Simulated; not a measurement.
# CoSiH2 (quartet): relaxing a cheap start

The runs use an electronic-structure code, Gaussian basis; UKS PBE0/def2-TZVP.

## Step 1: The starting structure

4 atoms, charge 0, spin multiplicity 4.

Atoms are counted from 1 here; the program's logs count them from 0.

Bond lengths: Co1–Si2 2.197 Å, Si2–H3 1.493 Å, Si2–H4 1.493 Å. Angles: Co1–Si2–H3 124.5°, Co1–Si2–H4 124.5°, H3–Si2–H4 101.4°.

Coordinates:

```
Co   -0.75372   -0.00064   -0.11206
Si    1.41526    0.00127    0.23842
H     2.31647    1.15657   -0.04821
H     2.31771   -1.15429   -0.04322
```

The start was built by rule and, where that kept it together, relaxed with GFN2-xTB. Sticks and bond lists go by distance. 

## Step 2: The run

File in.yaml:

```yaml
crystal:
  periodic: [false, false, false]
  atoms:
    - {symbol: Co, position_ang: [-0.753720, -0.000645, -0.112057]}
    - {symbol: Si, position_ang: [1.415256, 0.001271, 0.238417]}
    - {symbol: H, position_ang: [2.316472, 1.156565, -0.048209]}
    - {symbol: H, position_ang: [2.317705, -1.154289, -0.043215]}
basis:
  gaussian: {orbitals: def2-TZVP}
magnetization: {spin_polarized: true, initial_magnetization: 3}
hamiltonian: {xc: pbe0}
relax: {f_tol: 0.004, max_steps: 80}
```

Started as:

```console
$ dft run in.yaml --threads 1 --pin off --events-out ev --progress --plain --max-ram 2176MiB
```

What time and memory should one allow on 1 thread of AMD EPYC 9R45, shared host?

About 61 s, with a peak of 0.27 GiB.
